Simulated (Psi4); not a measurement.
# SnH2F2 (SMILES [F][SnH2][F]): M06-2X/def2-SVP (core potential, sweep point 2)

Aim: the vertical singlet–triplet gap of SnH2F2 at M06-2X/def2-SVP (core potential, sweep point 2), from 2 runs. The job is set up through a Python script.

The calculation is run with Psi4 1.11.

## (1) The molecule

SnH2F2: 5 atoms, total charge 0, spin state singlet. As SMILES, `[F][SnH2][F]`. The coordinates come from a PBE0-D4/def2-TZVP relaxation.

Bond lengths: F1–Sn2 1.909 Å, Sn2–F3 1.909 Å, Sn2–H4 1.692 Å, Sn2–H5 1.692 Å. Angles: F1–Sn2–F3 103.3°, F1–Sn2–H4 107.1°, F1–Sn2–H5 107.1°, F3–Sn2–H4 107.1°, F3–Sn2–H5 107.1°, H4–Sn2–H5 123.6°.

## (2) A single-point energy at M06-2X/def2-SVP (core potential, sweep point 2)

File run.py:

```python
import psi4

psi4.set_memory('1600 MB')
psi4.set_num_threads(1)
psi4.set_output_file('output.dat', False)

geom = psi4.geometry("""
F     -0.64912092    -0.67330942     3.29076907
Sn     0.24358570    -0.13832795    -0.16289439
F     -2.32663080     2.09891881    -1.34624089
H     -0.16516206    -2.92359529    -1.68015550
H      2.99181440     1.49685206    -0.17952398
units bohr
symmetry c1
""")

psi4.set_options(dict(basis='def2-SVP', puream=True, scf_type='pk', dft_radial_points=99, dft_spherical_points=590))

energy_value = psi4.energy('M06-2X')
print('E =', round(energy_value, 9))
```

On the command line:

```sh
$ python run.py
```

output.dat:

```text
[...]
    !!!  WARNING: ECP capability is in beta. Please check occupations closely.  !!!
[...]
  Running in c1 symmetry.
[...]
  Nuclear repulsion =  144.609737176078340
[...]
  Multiplicity = 1
[...]
  Nalpha       = 21
  Nbeta        = 21
[...]
    Number of basis functions: 64
[...]
   @RKS iter   1:  -414.78382311014025   -1.85780e+00   9.54977e-03 ADIIS/DIIS
[...]
   @RKS iter   8:  -414.91553422908652   -3.18388e-08   5.15137e-07 DIIS
[...]
    Orbital Energies [Eh]
    ---------------------
    Doubly Occupied:
       1A    -25.199095     2A    -25.199074     3A     -5.381301
       4A     -3.698429     5A     -3.697192     6A     -3.693987
       7A     -1.280107     8A     -1.265378     9A     -1.208827
      10A     -1.207939    11A     -1.205575    12A     -1.185873
      13A     -1.162364    14A     -0.612274    15A     -0.499759
      16A     -0.497439    17A     -0.494187    18A     -0.469807
      19A     -0.462131    20A     -0.448630    21A     -0.407242
[...]
  @RKS Final Energy:  -414.91553422908652
   => Energetics <=
    Nuclear Repulsion Energy =            144.6097371760783403
    One-Electron Energy =                -944.7346077940303530
    Two-Electron Energy =                 404.3810647240055118
    DFT Exchange-Correlation Energy =     -19.1717283351400738
    Empirical Dispersion Energy =           0.0000000000000000
    VV10 Nonlocal Energy =                  0.0000000000000000
    Total Energy =                       -414.9155342290865178
[...]
 Multipole Moments:
 ------------------------------------------------------------------------------------
     Multipole            Electronic (a.u.)      Nuclear  (a.u.)        Total (a.u.)
 ------------------------------------------------------------------------------------
 L = 1.  Multiply by 2.5417464519 to convert [e a0] to [Debye]
 Dipole X            :         13.2464768          -12.1669827            1.0794941
 Dipole Y            :         -6.5114879            5.9808578           -0.5306301
 Dipole Z            :         -8.6843392            7.9766790           -0.7076603
 Magnitude           :                                                    1.3955855
[...]
```

Standard output:

```text
E = -414.915534229
```

Run time: 6.3 s. Hardware: 1 thread of Intel Xeon 6975P-C (Granite Rapids), shared host; peak memory 1.3 GiB.

## (3) The triplet, same level

File job.py:

```python
import psi4

psi4.set_memory(1600000000)
psi4.set_num_threads(1)
psi4.set_output_file('f2h2sn.out', False)

geom = psi4.geometry("""
0 3
F     -0.64912092    -0.67330942     3.29076907
Sn     0.24358570    -0.13832795    -0.16289439
F     -2.32663080     2.09891881    -1.34624089
H     -0.16516206    -2.92359529    -1.68015550
H      2.99181440     1.49685206    -0.17952398
units au
symmetry c1
""")

psi4.set_options({
    'basis': 'def2-SVP',
    'reference': 'uks',
    'puream': True,
    'scf_type': 'pk',
    'dft_radial_points': 99,
    'dft_spherical_points': 590,
    'maxiter': 100,
})

result = psi4.energy("M06-2X")
print(f'total energy {result:.8f} hartree = {result * 27.211386:.5f} eV')
for k, v in sorted(psi4.core.scalar_variables().items()):
    print(f'{k:45s} {v:18.10f}')
```

On the command line:

```sh
$ python job.py
```

f2h2sn.out:

```text
[...]
    !!!  WARNING: ECP capability is in beta. Please check occupations closely.  !!!
[...]
  Running in c1 symmetry.
[...]
  Nuclear repulsion =  144.609737176078340
[...]
  Multiplicity = 3
[...]
  Nalpha       = 22
  Nbeta        = 20
[...]
    Number of basis functions: 64
[...]
   @UKS iter   1:  -414.46005614776351   -1.53403e+00   1.05153e-02 DIIS/ADIIS
[...]
   @UKS iter  20:  -414.65418370772534   -3.67705e-08   7.43137e-07 DIIS
[...]
   @S^2 Observed:                2.008019109E+00
[...]
    Orbital Energies [Eh]
    ---------------------
    Alpha Occupied:
       1A    -25.207673     2A    -25.207627     3A     -5.374719
       4A     -3.694870     5A     -3.685428     6A     -3.685181
       7A     -1.281682     8A     -1.272037     9A     -1.208640
      10A     -1.203443    11A     -1.198455    12A     -1.189763
      13A     -1.159069    14A     -0.648029    15A     -0.529913
      16A     -0.513746    17A     -0.512190    18A     -0.483231
      19A     -0.475087    20A     -0.470462    21A     -0.464561
      22A     -0.155252
    Alpha Virtual:
      23A      0.004580    24A      0.015879    25A      0.098832
[...]
  @UKS Final Energy:  -414.65418370772534
   => Energetics <=
    Nuclear Repulsion Energy =            144.6097371760783403
    One-Electron Energy =                -944.4544862078334972
    Two-Electron Energy =                 404.3599709371551967
    DFT Exchange-Correlation Energy =     -19.1694056131254378
    Empirical Dispersion Energy =           0.0000000000000000
    VV10 Nonlocal Energy =                  0.0000000000000000
    Total Energy =                       -414.6541837077253376
  UHF NO Occupations:
  HONO-2 :   20  A 1.9976086
  HONO-1 :   21  A 1.0000000
[...]
 Multipole Moments:
 ------------------------------------------------------------------------------------
     Multipole            Electronic (a.u.)      Nuclear  (a.u.)        Total (a.u.)
 ------------------------------------------------------------------------------------
 L = 1.  Multiply by 2.5417464519 to convert [e a0] to [Debye]
 Dipole X            :         13.0572961          -12.1669827            0.8903134
 Dipole Y            :         -6.4189345            5.9808578           -0.4380766
 Dipole Z            :         -8.5613524            7.9766790           -0.5846734
 Magnitude           :                                                    1.1516996
[...]
```

On the terminal:

```text
total energy -414.65418371 hartree = -11283.31505 eV
CURRENT ENERGY                                   -414.6541837077
CURRENT REFERENCE ENERGY                         -414.6541837077
DD SOLVATION ENERGY                                 0.0000000000
DFT FUNCTIONAL TOTAL ENERGY                      -414.6541837077
DFT TOTAL ENERGY                                 -414.6541837077
DFT VV10 ENERGY                                     0.0000000000
DFT XC ENERGY                                     -19.1694056131
GRID ELECTRONS ALPHA                               22.0000097620
GRID ELECTRONS BETA                                20.0000090071
GRID ELECTRONS TOTAL                               42.0000187691
NUCLEAR REPULSION ENERGY                          144.6097371761
ONE-ELECTRON ENERGY                              -944.4544862078
PCM POLARIZATION ENERGY                             0.0000000000
PE ENERGY                                           0.0000000000
SCF ITERATION ENERGY                             -414.6541837077
SCF ITERATIONS                                     20.0000000000
SCF TOTAL ENERGY                                 -414.6541837077
TWO-ELECTRON ENERGY                               404.3599709372
XC GRID RADIAL POINTS                              99.0000000000
XC GRID SPHERICAL POINTS                          590.0000000000
XC GRID TOTAL POINTS                           279609.0000000000
```

It took 17 s on 1 thread of Intel Xeon 6975P-C (Granite Rapids), shared host; peak memory 1.3 GiB.

## (4) Summary of results

Level: M06-2X/def2-SVP (core potential, sweep point 2).

```
                                        quantity          value
                           singlet: total energy  -414.91553 Eh
                          singlet: dipole moment         3.55 D
                            singlet: HOMO energy      -11.08 eV
                            singlet: LUMO energy        0.32 eV
                          singlet: HOMO–LUMO gap       11.40 eV
                           triplet: total energy  -414.65418 Eh
                          triplet: dipole moment         2.93 D
     triplet: HOMO energy (highest over α and β)       -4.22 eV
                                   triplet: ⟨S²⟩          2.008
vertical energy of the triplet above the singlet       7.112 eV
```

**Reading.** At this shape the triplet lies 7.11 eV (686 kJ/mol) above the singlet.
